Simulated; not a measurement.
# LiMgSnAu: a trial structure relaxed

Where does LiMgSnAu go from the start given, LaNiPO type (P4/nmm, No. 129)?

Computed with an electronic-structure code (DFT PBE, scalar-relativistic, plane waves, PAW, unless a step's input says otherwise).

## (1) The system as given

The structure is tetragonal, space group P4/nmm (No. 129). The conventional cell has a = 4.073 Å, b = 4.073 Å, c = 8.155 Å, α = 90.00°, β = 90.00°, γ = 90.00°. Li (site symmetry -4m2) has 4 Sn at 2.28 Å in its first shell of neighbours. Mg (site symmetry 4mm) has 4 Au at 2.39 Å in its first shell of neighbours. Around Sn (site symmetry 4mm) lie 4 Li at 2.28 Å. Au (site symmetry -4m2) has 4 Mg at 2.39 Å in its first shell of neighbours.

As a file:

```xyz
8
Lattice="4.0734 0.0000 0.0000 0.0000 4.0734 0.0000 0.0000 0.0000 8.1546" Properties=species:S:1:pos:R:3 pbc="T T T"
Li    0.0000    0.0000    4.0773
Li    2.0367    2.0367    4.0773
Mg    2.0367    0.0000    1.2485
Mg    0.0000    2.0367    6.9061
Sn    2.0367    0.0000    5.1048
Sn    0.0000    2.0367    3.0498
Au    0.0000    0.0000    0.0000
Au    2.0367    2.0367    0.0000
```

## (2) Probe: one point at the start

Contents of input.yaml:

```yaml
crystal:
  lattice:
    - [4.0733726559, 0.0, 0.0]
    - [0.0, 4.0733726559, 0.0]
    - [0.0, 0.0, 8.1545978875]
  atoms:
    - { symbol: Li, position: [0.0, 0.0, 0.5] }
    - { symbol: Li, position: [0.5, 0.5, 0.5] }
    - { symbol: Mg, position: [0.5, 0.0, 0.1531] }
    - { symbol: Mg, position: [0.0, 0.5, 0.8469] }
    - { symbol: Sn, position: [0.5, 0.0, 0.626] }
    - { symbol: Sn, position: [0.0, 0.5, 0.374] }
    - { symbol: Au, position: [0.0, 0.0, 0.0] }
    - { symbol: Au, position: [0.5, 0.5, 0.0] }
basis:
  ecutwfc: 420
kpoints:
  mp_grid: { grid: [4, 4, 2] }
hamiltonian:
  xc: pbe
scf:
  occupations: { method: gaussian, width: 0.1 }
  lower_state_search: "off"
output:
  forces: true
  stress: true
  eigenvalues: true
```

Launch:

```
$ dft run input.yaml --threads 1 --pin off --max-ram 2560MiB --backend cpu --events-out ev --progress --plain --runs-dir out
```

The log of the run, cut to the lines that bear on the results:

```text
[...]
SCF converged after 8 iterations
Free energy (F): -42600.213281 eV
[...]
E sigma→0 (E₀):  -42600.199156 eV
Entropy (-TS):   -0.028249 eV (-3.531 meV/atom)
Fermi energy:    12.614009 eV
[...]
--- Forces (eV/Å), atoms counted from 1 ---
  atom   1  Li     0.00000000     0.00000000    -0.00000000
  atom   2  Li     0.00000000     0.00000000    -0.00000000
  atom   3  Mg    -0.00000000     0.00000000     4.58817366
  atom   4  Mg     0.00000000     0.00000000    -4.58817366
  atom   5  Sn    -0.00000000     0.00000000     3.49213513
  atom   6  Sn     0.00000000     0.00000000    -3.49213513
  atom   7  Au     0.00000000     0.00000000    -0.00000000
  atom   8  Au     0.00000000     0.00000000    -0.00000000
[...]
--- Stress (GPa, compression-positive) ---
       34.722449       0.000000       0.000000
        0.000000      34.722449       0.000000
        0.000000       0.000000      15.879131
  P = ⅓ Tr σ = 28.4413 GPa (284.413 kbar)
--- Band table (eV; the first three rows and the last of 12) ---
[...]
```

Wall time 7.4 s (1 thread of Arm Neoverse V1, shared host); peak memory 0.42 GiB.

Read-out: pressure 28.4 GPa, largest force 4.59 eV/Å, gap on this mesh none (metal). With stress or forces this large, a rough relaxation on a coarse mesh goes ahead of the careful one.

## (3) Rough relaxation on the coarse mesh

input.yaml, as its differences from that of step 2:

```diff
@@ -27 +27,6 @@
   eigenvalues: true
+relax:
+  adjacent_minimum: "off"
+  f_tol: 0.04
+  max_steps: 70
+  cell: { stress_tol: 0.4 }
```

Launch:

```
$ dft run input.yaml --threads 1 --pin off --max-ram 2560MiB --backend cpu --events-out ev --progress --plain --runs-dir out
```

The log of the run:

```text
Warning: RAYON_NUM_THREADS=1 ignored (pool sized by the plan → 1); use --threads N
Engine: dft, aarch64-unknown-linux-gnu
Pseudopotentials: kind: paw
Pseudopotential: Li, paw, valence charge 3, recommended cutoff 420 eV (normal), Li.paw
Pseudopotential: Mg, paw, valence charge 10, recommended cutoff 420 eV (normal), Mg.paw
Pseudopotential: Sn, paw, valence charge 14, recommended cutoff 420 eV (normal), Sn.paw
Pseudopotential: Au, paw, valence charge 19, recommended cutoff 420 eV (normal), Au.paw
Functional definition: PBE
  parameter kappa = 0.804
  parameter beta = 0.06672455060314922
  exchange = pbe_x(kappa = kappa, mu = beta*pi^2/3)
  correlation = pbe_c(beta = beta)
Crystal: 8 atoms, lattice volume = 135.304 Å³
Basis set: ecut = 420 eV, 2699 PW (Γ), exchange–correlation on 60×60×120 points (8 copies of the dense FFT grid, shifted against one another)
Bands: 56, of which v1, the nominal top of the filled ones, is band 46 counted from 1 (45 counted from 0)
Symmetry: 16 space group operations
Space group: P4/nmm (ITA 129), of the structure as read, at distance tolerance 5.1e-5 Å
k-points: 12 of 32
Non-local potential: Li, projectors of the file, l = 0: 3, l = 1: 2, l = 2: 1
Non-local potential: Mg, projectors of the file, l = 0: 3, l = 1: 2, l = 2: 1
Non-local potential: Sn, projectors of the file, l = 0: 2, l = 1: 2, l = 2: 2, l = 3: 2
Non-local potential: Au, projectors of the file, l = 0: 3, l = 1: 2, l = 2: 2, l = 3: 1
PAW form: soft (Blöchl's): semilocal exchange-correlation on the pseudo side does not see the compensation charge
PAW one-centre angular grid: Li, 110 points (default); XC on 64 Gauss nodes
PAW one-centre angular grid: Mg, 110 points (default); XC on 64 Gauss nodes
PAW one-centre angular grid: Sn, 590 points (default); XC on 64 Gauss nodes
PAW one-centre angular grid: Au, 590 points (default); XC on 64 Gauss nodes
Initial density: superposition of atomic densities (neutral atoms: chi_scale 0, normalization atom), corrected by the library's trained network
Initial wavefunctions: pseudopotential atomic-orbital guess
Functional: x = pbe(κ = 0.804, μ = 0.2195149727645171), c = pbe(β = 0.06672455060314922)
SCF iter   1: F=—  HF=-42600.236298 eV  |F-HF|=—  |Δ(HF+E_count)|=         —  Δρ=4.58e-3  dr2=1.57e-1  ethr=1.77e-3  ⟨swp⟩=8.8  Hψ=2875  notcnv=0  defer=9
preconditioner: auto → Kerker (q_TF=auto, 2.558 Å⁻¹)  [metal: Δε(μ)=0.017 eV  Ē_g=14.605 eV  σ=0.100 eV  W_gap=0.10  n_scr=38 (ndim 8)  ℏωp=23.9 eV  f_vac=0.000  D(μ)=5.42/eV (n_scr^D=46)]
SCF iter   2: F=—  HF=-42600.224218 eV  |F-HF|=—  |Δ(HF+E_count)|=   1.21e-2  Δρ=2.56e-3  dr2=7.13e-2  ethr=1.70e-4  ⟨swp⟩=1.0  Hψ=780  notcnv=0  defer=10
SCF iter   3: F=—  HF=-42600.214539 eV  |F-HF|=—  |Δ(HF+E_count)|=   9.68e-3  Δρ=7.42e-4  dr2=7.99e-3  ethr=7.75e-5  ⟨swp⟩=1.6  Hψ=658  notcnv=0  defer=10
SCF iter   4: F=—  HF=-42600.213350 eV  |F-HF|=—  |Δ(HF+E_count)|=   1.19e-3  Δρ=3.22e-4  dr2=1.74e-4  ethr=8.68e-6  ⟨swp⟩=1.9  Hψ=685  notcnv=0  defer=10
SCF iter   5: F=—  HF=-42600.213349 eV  |F-HF|=—  |Δ(HF+E_count)|=   1.06e-6  Δρ=8.96e-5  dr2=4.05e-5  ethr=1.90e-7  ⟨swp⟩=2.0  Hψ=952  notcnv=0  defer=14
SCF iter   6: F=—  HF=-42600.213281 eV  |F-HF|=—  |Δ(HF+E_count)|=   6.79e-5  Δρ=2.95e-5  dr2=1.80e-6  ethr=4.40e-8  ⟨swp⟩=2.7  Hψ=1141  notcnv=0  defer=18
SCF iter   7: F=—  HF=-42600.213281 eV  |F-HF|=—  |Δ(HF+E_count)|=   4.46e-7  Δρ=1.20e-5  dr2=4.04e-7  ethr=1.96e-9  ⟨swp⟩=2.0  Hψ=1167  notcnv=0  defer=18
SCF iter   8: F=-42600.213281 eV  HF=-42600.213281 eV  |F-HF|=7.78e-8  |Δ(HF+E_count)|=   5.52e-8  Δρ=3.44e-6  dr2=8.71e-8  ethr=1.09e-10  ⟨swp⟩=11.2  Hψ=3052  notcnv=0
SCF 1 converged in 8 iterations: F = -42600.213281 eV  dr2 = 8.71e-8
relax step   1: F+E_penalty+E_count = -42600.21328058 eV  Δ(F+E_penalty+E_count) = +0.000e0 eV  max|allowed force component| = 4.588e0 eV/Å  Δτ_max = 0.0000 Å  P = +28.441 GPa  Ω = 135.304 Å³  (8 SCF iters, dr2 threshold 1.00e-7 eV, accepted)
Crystal: 8 atoms, lattice volume = 149.042 Å³
Basis set: ecut = 420 eV, 2883 PW (Γ), exchange–correlation on 60×60×120 points (8 copies of the dense FFT grid, shifted against one another)
Initial density: handed on by an earlier stage of this run
Initial wavefunctions: those handed on with the density
iter 1 solved again at ethr=1.93e-3 eV; its pass at ethr=3.10e-3 eV (dr2=1.78e0 eV) is discarded
SCF iter   1: F=—  HF=-42604.454828 eV  |F-HF|=—  |Δ(HF+E_count)|=         —  Δρ=1.95e-2  dr2=1.79e0  ethr=1.93e-3  ⟨swp⟩=1.3  Hψ=3676  notcnv=0
preconditioner: auto → Resta (q_TF=auto, 2.518 Å⁻¹)  ε∞=3.6  [insulator: Δε(μ)=0.244 eV  Ē_g=14.164 eV  σ=0.100 eV  W_gap=0.90  n_scr=38 (ndim 8)  ℏωp=22.8 eV  f_vac=0.000  D(μ)=0.67/eV (n_scr^D=2)  ε∞_Penn≈3.6]
SCF iter   2: F=—  HF=-42604.130889 eV  |F-HF|=—  |Δ(HF+E_count)|=   3.24e-1  Δρ=8.47e-3  dr2=8.96e-2  ethr=1.93e-3  ⟨swp⟩=3.3  Hψ=916  notcnv=0
SCF iter   3: F=—  HF=-42604.111270 eV  |F-HF|=—  |Δ(HF+E_count)|=   1.96e-2  Δρ=4.09e-3  dr2=2.10e-2  ethr=9.74e-5  ⟨swp⟩=2.1  Hψ=1257  notcnv=0
SCF iter   4: F=—  HF=-42604.106108 eV  |F-HF|=—  |Δ(HF+E_count)|=   5.16e-3  Δρ=5.36e-4  dr2=5.00e-4  ethr=2.28e-5  ⟨swp⟩=2.1  Hψ=1040  notcnv=0
SCF iter   5: F=—  HF=-42604.106095 eV  |F-HF|=—  |Δ(HF+E_count)|=   1.24e-5  Δρ=1.74e-4  dr2=2.90e-5  ethr=5.43e-7  ⟨swp⟩=2.0  Hψ=1039  notcnv=0
SCF iter   6: F=-42604.106097 eV  HF=-42604.106096 eV  |F-HF|=1.54e-7  |Δ(HF+E_count)|=   9.40e-7  Δρ=2.73e-5  dr2=7.37e-7  ethr=8.70e-10  ⟨swp⟩=9.6  Hψ=3721  notcnv=0
SCF 2 converged in 6 iterations: F = -42604.106097 eV  dr2 = 7.37e-7
relax step   2: F+E_penalty+E_count = -42604.10609656 eV  Δ(F+E_penalty+E_count) = -3.893e0 eV  max|allowed force component| = 2.275e0 eV/Å  Δτ_max = 0.1807 Å  P = +10.060 GPa  Ω = 149.042 Å³  energy of the carried Pulay correction = -2.703e-3 eV  (6 SCF iters, dr2 threshold 8.00e-7 eV, accepted)
Crystal: 8 atoms, lattice volume = 152.587 Å³
Basis set: ecut = 420 eV, 2979 PW (Γ), exchange–correlation on 60×60×120 points (8 copies of the dense FFT grid, shifted against one another)
iter 1 solved again at ethr=2.36e-4 eV; its pass at ethr=3.10e-3 eV (dr2=2.17e-1 eV) is discarded
SCF iter   1: F=—  HF=-42605.503854 eV  |F-HF|=—  |Δ(HF+E_count)|=         —  Δρ=1.32e-2  dr2=2.17e-1  ethr=2.36e-4  ⟨swp⟩=1.2  Hψ=3593  notcnv=0
preconditioner: auto → Resta (q_TF=auto, 2.508 Å⁻¹)  ε∞=3.6  [insulator: Δε(μ)=0.241 eV  Ē_g=13.933 eV  σ=0.100 eV  W_gap=0.52  n_scr=38 (ndim 8)  ℏωp=22.5 eV  f_vac=0.000  D(μ)=1.60/eV (n_scr^D=2)  ε∞_Penn≈3.6]
SCF iter   2: F=—  HF=-42605.442527 eV  |F-HF|=—  |Δ(HF+E_count)|=   6.13e-2  Δρ=6.27e-3  dr2=4.50e-2  ethr=2.36e-4  ⟨swp⟩=2.0  Hψ=1125  notcnv=0
SCF iter   3: F=—  HF=-42605.429989 eV  |F-HF|=—  |Δ(HF+E_count)|=   1.25e-2  Δρ=1.48e-3  dr2=7.33e-3  ethr=4.90e-5  ⟨swp⟩=2.1  Hψ=1145  notcnv=0
SCF iter   4: F=—  HF=-42605.428953 eV  |F-HF|=—  |Δ(HF+E_count)|=   1.04e-3  Δρ=4.81e-4  dr2=5.15e-4  ethr=7.97e-6  ⟨swp⟩=2.1  Hψ=849  notcnv=0
SCF iter   5: F=—  HF=-42605.428922 eV  |F-HF|=—  |Δ(HF+E_count)|=   3.17e-5  Δρ=1.61e-4  dr2=3.46e-5  ethr=5.60e-7  ⟨swp⟩=2.1  Hψ=998  notcnv=0
SCF iter   6: F=—  HF=-42605.428917 eV  |F-HF|=—  |Δ(HF+E_count)|=   4.30e-6  Δρ=3.37e-5  dr2=1.50e-6  ethr=3.76e-8  ⟨swp⟩=2.0  Hψ=987  notcnv=0
SCF iter   7: F=-42605.428918 eV  HF=-42605.428918 eV  |F-HF|=4.69e-9  |Δ(HF+E_count)|=   3.56e-7  Δρ=9.88e-6  dr2=1.19e-7  ethr=8.70e-10  ⟨swp⟩=8.6  Hψ=2926  notcnv=0
SCF 3 converged in 7 iterations: F = -42605.428918 eV  dr2 = 1.19e-7
relax step   3: F+E_penalty+E_count = -42605.42891775 eV  Δ(F+E_penalty+E_count) = -1.323e0 eV  max|allowed force component| = 1.581e0 eV/Å  Δτ_max = 0.1949 Å  P = +4.677 GPa  Ω = 152.587 Å³  energy of the carried Pulay correction = -3.359e-3 eV  (7 SCF iters, dr2 threshold 8.00e-7 eV, accepted)
[... 12 lines left out ...]
relax step   4: F+E_penalty+E_count = -42606.17537148 eV  Δ(F+E_penalty+E_count) = -7.465e-1 eV  max|allowed force component| = 9.084e-1 eV/Å  Δτ_max = 0.1948 Å  P = +2.045 GPa  Ω = 154.075 Å³  energy of the carried Pulay correction = -3.630e-3 eV  (7 SCF iters, dr2 threshold 8.00e-7 eV, accepted)
[... 13 lines left out ...]
relax step   5: F+E_penalty+E_count = -42606.53708026 eV  Δ(F+E_penalty+E_count) = -3.617e-1 eV  max|allowed force component| = 5.034e-1 eV/Å  Δτ_max = 0.2000 Å  P = -1.471 GPa  Ω = 161.160 Å³  energy of the carried Pulay correction = -4.881e-3 eV  (7 SCF iters, dr2 threshold 8.00e-7 eV, accepted)
[... 13 lines left out ...]
relax step   6: F+E_penalty+E_count = -42606.60151179 eV  Δ(F+E_penalty+E_count) = -6.443e-2 eV  max|allowed force component| = 2.534e-1 eV/Å  Δτ_max = 0.2000 Å  P = +0.996 GPa  Ω = 158.313 Å³  energy of the carried Pulay correction = -4.385e-3 eV  (7 SCF iters, dr2 threshold 8.00e-7 eV, accepted)
[... 12 lines left out ...]
relax step   7: F+E_penalty+E_count = -42606.62788780 eV  Δ(F+E_penalty+E_count) = -2.638e-2 eV  max|allowed force component| = 5.549e-2 eV/Å  Δτ_max = 0.0643 Å  P = -0.157 GPa  Ω = 159.146 Å³  energy of the carried Pulay correction = -4.531e-3 eV  (6 SCF iters, dr2 threshold 8.00e-7 eV, accepted)
[... 12 lines left out ...]
relax step   8: F+E_penalty+E_count = -42606.63059912 eV  Δ(F+E_penalty+E_count) = -2.711e-3 eV  max|allowed force component| = 9.839e-3 eV/Å  Δτ_max = 0.0182 Å  P = -0.046 GPa  Ω = 158.728 Å³  energy of the carried Pulay correction = -4.458e-3 eV  (6 SCF iters, dr2 threshold 1.92e-7 eV, accepted)
Initial wavefunctions: pseudopotential atomic-orbital guess (no wavefunctions were taken with the density)
iter 1 solved again at ethr=2.10e-7 eV; its pass at ethr=3.10e-3 eV (dr2=1.93e-4 eV) is discarded
SCF iter   1: F=—  HF=-42606.626784 eV  |F-HF|=—  |Δ(HF+E_count)|=         —  Δρ=1.17e-3  dr2=5.43e-5  ethr=2.10e-7  ⟨swp⟩=3.4  Hψ=4548  notcnv=0
preconditioner: auto → Kerker (q_TF=auto, 2.491 Å⁻¹)  [metal: Δε(μ)=0.026 eV  Ē_g=13.785 eV  σ=0.100 eV  W_gap=0.14  n_scr=38 (ndim 8)  ℏωp=22.1 eV  f_vac=0.000  D(μ)=2.52/eV (n_scr^D=16)]
SCF iter   2: F=—  HF=-42606.633877 eV  |F-HF|=—  |Δ(HF+E_count)|=   7.09e-3  Δρ=5.94e-4  dr2=1.38e-5  ethr=5.91e-8  ⟨swp⟩=2.0  Hψ=880  notcnv=0
SCF iter   3: F=—  HF=-42606.636175 eV  |F-HF|=—  |Δ(HF+E_count)|=   2.30e-3  Δρ=1.99e-5  dr2=4.91e-7  ethr=1.50e-8  ⟨swp⟩=2.0  Hψ=884  notcnv=0
SCF iter   4: F=—  HF=-42606.636174 eV  |F-HF|=—  |Δ(HF+E_count)|=   1.96e-7  Δρ=3.85e-6  dr2=1.33e-7  ethr=5.34e-10  ⟨swp⟩=2.1  Hψ=834  notcnv=0
SCF iter   5: F=—  HF=-42606.636174 eV  |F-HF|=—  |Δ(HF+E_count)|=   9.81e-9  Δρ=2.13e-6  dr2=4.41e-8  ethr=1.45e-10  ⟨swp⟩=1.6  Hψ=686  notcnv=0
SCF iter   6: F=-42606.636174 eV  HF=-42606.636174 eV  |F-HF|=1.52e-9  |Δ(HF+E_count)|=   8.40e-9  Δρ=7.39e-7  dr2=2.33e-9  ethr=5.57e-12  ⟨swp⟩=5.7  Hψ=2604  notcnv=0
SCF 9 converged in 6 iterations: F = -42606.636174 eV  dr2 = 2.33e-9
relax step   9: F+E_penalty+E_count = -42606.63617437 eV  Δ(F+E_penalty+E_count) = -5.575e-3 eV  max|allowed force component| = 9.418e-3 eV/Å  Δτ_max = 0.0000 Å  P = -0.009 GPa  Ω = 158.728 Å³  stress off target by 5.72e-2 GPa  SCF on the basis re-selected at this cell (its energy is not comparable with the rows above)  (6 SCF iters)
basis re-selected at this cell: Δ(F+E_penalty+E_count) = -5.575e-3 eV, ΔP = +0.037 GPa vs the last step (what re-selecting the basis moved, of the pressure what is left beyond the Pulay correction that the steps carried, after the strain that the cell walked since its last selection, with what the two solves' SCF thresholds leave and, on support functions, any second-order correction that the steps lacked; it is no measure of the basis error at this ecutwfc). This SCF's stress stands 5.72e-2 GPa from its target on what of the cell is left free (relax.cell.stress_tol is 4.00e-1 GPa) and its largest allowed force component is 9.42e-3 eV/Å (relax.f_tol is 4.00e-2 eV/Å): within both
SCF converged after 6 iterations
Free energy (F): -42606.636174 eV
Harris-Foulkes:  -42606.636174 eV  (|F-HF|=1.52e-9)
Internal energy: -42606.623597 eV  (E = F + TS)
E sigma→0 (E₀):  -42606.629886 eV
Entropy (-TS):   -0.012578 eV (-1.572 meV/atom)
Fermi energy:    10.545550 eV
--- Per-component energies (eV) ---
  E_band       = -1750.035901
  E_kinetic    = 1778.805101
  E_local      = -12774.957778  (includes V_loc(G=0)·N_el)
  E_nonlocal   = 205.340989
  E_hartree    = 5702.371653
  E_xc         = -1300.902428
  E_vxc        = -845.746337  (∫ρ·V_xc dr)
  E_paw        = -28314.205546  (= ΣΔE_a)
  E_vpaw       = -1518.223063  (= ΣTr[D̂ρ^β])
  E_aug_tail   = 0.002896  (compensation charges beyond the density's cutoff)
  E_ewald      = -7903.078483
  E_smearing   = -0.012578  (= −TS)
  E_closure    = -0.000000  (closes the sum)
  Σ components = -42606.636174   (vs F -42606.636174, Δ=0.00e0)
--- Forces (eV/Å), atoms counted from 1 ---
  atom   1  Li    -0.00000000     0.00000000     0.00000000
  atom   2  Li    -0.00000000     0.00000000     0.00000000
  atom   3  Mg     0.00000000     0.00000000     0.00941838
  atom   4  Mg     0.00000000     0.00000000    -0.00941838
  atom   5  Sn     0.00000000     0.00000000     0.00461894
  atom   6  Sn     0.00000000     0.00000000    -0.00461894
  atom   7  Au     0.00000000     0.00000000     0.00000000
  atom   8  Au     0.00000000     0.00000000     0.00000000
  max |Σ_I F_I| component: 6.46e-27 eV/Å
--- Stress (GPa, compression-positive) ---
       -0.041538       0.000000       0.000000
        0.000000      -0.041538       0.000000
        0.000000       0.000000       0.057243
  P = ⅓ Tr σ = -0.0086 GPa (-0.086 kbar)
--- Band table (eV; the first three rows and the last of 12) ---
  k-point 0: bands = ["-95.5912", "-95.5891", "-65.8383", "-65.8383", "-47.0489", "-47.0418", "-47.0358", "-47.0358", "-46.9964", "-46.9964", "-36.0703", "-36.0605", "-32.5948", "-32.5946", "-32.5908", "-32.5908", "-32.5907", "-32.5907", "-11.0195", "-11.0195", "-11.0183", "-11.0183", "-11.0168", "-11.0154", "-11.0152", "-11.0151", "-11.0141", "-11.0133", "0.6371", "2.1623", "4.0356", "4.3327", "4.6636", "4.9570", "4.9570", "6.0212", "6.1120", "6.1812", "6.1812", "6.7710", "7.5157", "8.8447", "8.8447", "9.6642", "10.5144", "11.1575", "11.3550", "11.4357", "11.4357", "12.4930", "12.4930", "12.6836", "14.2171", "14.7565", "15.7348", "16.6146"]
  k-point 1: bands = ["-95.5912", "-95.5891", "-65.8383", "-65.8383", "-47.0489", "-47.0418", "-47.0358", "-47.0358", "-46.9964", "-46.9964", "-36.0703", "-36.0605", "-32.5948", "-32.5945", "-32.5908", "-32.5908", "-32.5907", "-32.5907", "-11.0200", "-11.0200", "-11.0178", "-11.0178", "-11.0170", "-11.0154", "-11.0151", "-11.0148", "-11.0137", "-11.0137", "0.7506", "1.8397", "4.2534", "4.3447", "4.6636", "4.9455", "4.9455", "6.0192", "6.1822", "6.1822", "6.7710", "6.8641", "7.5157", "7.9260", "9.2594", "9.2594", "10.2051", "10.2051", "10.8620", "11.3329", "11.8567", "12.7938", "13.5323", "14.3280", "14.3280", "15.5829", "15.7480", "15.7480"]
  k-point 2: bands = ["-95.5909", "-95.5894", "-65.8383", "-65.8383", "-47.0478", "-47.0428", "-47.0302", "-47.0301", "-47.0023", "-47.0022", "-36.0688", "-36.0619", "-32.5947", "-32.5945", "-32.5909", "-32.5909", "-32.5908", "-32.5907", "-11.0208", "-11.0199", "-11.0193", "-11.0185", "-11.0153", "-11.0153", "-11.0149", "-11.0147", "-11.0105", "-11.0097", "1.0996", "2.3439", "4.3932", "4.5923", "4.8447", "4.9099", "5.1301", "5.6470", "5.9942", "6.1258", "6.2104", "6.4996", "6.7047", "6.9403", "8.6561", "8.9940", "9.6169", "11.1068", "11.5589", "11.6648", "12.4232", "13.2964", "13.6994", "13.9552", "14.6824", "14.9441", "15.4070", "15.7039"]
  k-point 11: bands = ["-95.5901", "-95.5901", "-65.8383", "-65.8383", "-47.0453", "-47.0453", "-47.0395", "-47.0395", "-46.9932", "-46.9932", "-36.0653", "-36.0653", "-32.5945", "-32.5945", "-32.5911", "-32.5911", "-32.5909", "-32.5909", "-11.0222", "-11.0222", "-11.0206", "-11.0206", "-11.0204", "-11.0204", "-11.0086", "-11.0086", "-10.9994", "-10.9994", "2.8291", "2.8291", "4.1817", "4.1817", "5.3196", "5.3196", "5.3498", "5.3498", "5.9661", "5.9661", "6.3439", "6.3439", "7.1809", "7.1809", "7.3475", "7.3475", "8.2019", "8.2019", "11.0575", "11.0575", "11.3053", "11.3053", "12.6376", "12.6376", "13.2637", "13.2637", "19.0840", "19.0840"]
--- Relaxed structure (8 steps of the walk, 8 accepted, 1 SCFs on fresh bases) ---
  F+E_penalty+E_count = -42606.63617437 eV   max|allowed force component| = 9.418e-3 eV/Å   (the final SCF, on the basis selected at the relaxed cell)
  cell:  # Å, volume = 158.7279 Å³
    - [4.4226739358927585, 4.584362360503539e-34, 0.0]
    - [4.584362360503539e-34, 4.4226739358927585, 0.0]
    - [0.0, 0.0, 8.114906073639817]
  atoms:
    - { symbol: Li, position: [-3.534529252563636e-35, -4.917405165225699e-36, 0.5] }
    - { symbol: Li, position: [0.5000000000000001, 0.5000000000000001, 0.5] }
    - { symbol: Mg, position: [0.5000000000000001, 1.63220913230731e-35, 0.21759475497858397] }
    - { symbol: Mg, position: [1.0723637085668249e-34, 0.5000000000000001, 0.7824052450214161] }
    - { symbol: Sn, position: [0.5000000000000001, -6.210244081904746e-36, 0.7384295978757945] }
    - { symbol: Sn, position: [1.581419032009204e-35, 0.5000000000000001, 0.2615704021242057] }
    - { symbol: Au, position: [-7.856305059747911e-35, -1.544480777246945e-35, 9.299476516983245e-35] }
    - { symbol: Au, position: [0.5000000000000001, 0.5000000000000001, 1.2842134237738766e-34] }
```

Wall time 70 s (1 thread of Arm Neoverse V1, shared host); peak memory 0.46 GiB.

Step by step:

```csv
step,E - E(step 1) (eV/cell),largest force component (eV/Å),pressure (GPa),volume (Å³)
1,0.0000,4.5882,28.44,135.30
2,-3.8928,2.2754,10.06,149.04
3,-5.2156,1.5811,4.68,152.59
4,-5.9621,0.9084,2.05,154.08
5,-6.3238,0.5034,-1.47,161.16
6,-6.3882,0.2534,1.00,158.31
7,-6.4146,0.0555,-0.16,159.15
8,-6.4173,0.0098,-0.05,158.73
9,-6.4229,0.0094,-0.01,158.73
```

Step 1 is the start. Step 9 repeats the geometry before it on a plane-wave basis chosen anew for that cell, so its energy need not be comparable with the rows above.

|  | before | after | change |
| --- | --- | --- | --- |
| a (Å) | 4.073 | 4.423 | +8.6 % |
| b (Å) | 4.073 | 4.423 | +8.6 % |
| c (Å) | 8.155 | 8.115 | -0.5 % |
| volume (Å³/atom) | 16.91 | 19.84 | +17.3 % |
| shortest distance (Å) | 2.281 | 2.830 | +24.1 % |
| space group (0.01 Å) | P4/nmm | P4/nmm | same |

The run keeps the 16 symmetry operations of the start, so it could not have lowered the symmetry.

(Part 1 of 2 ends here.)
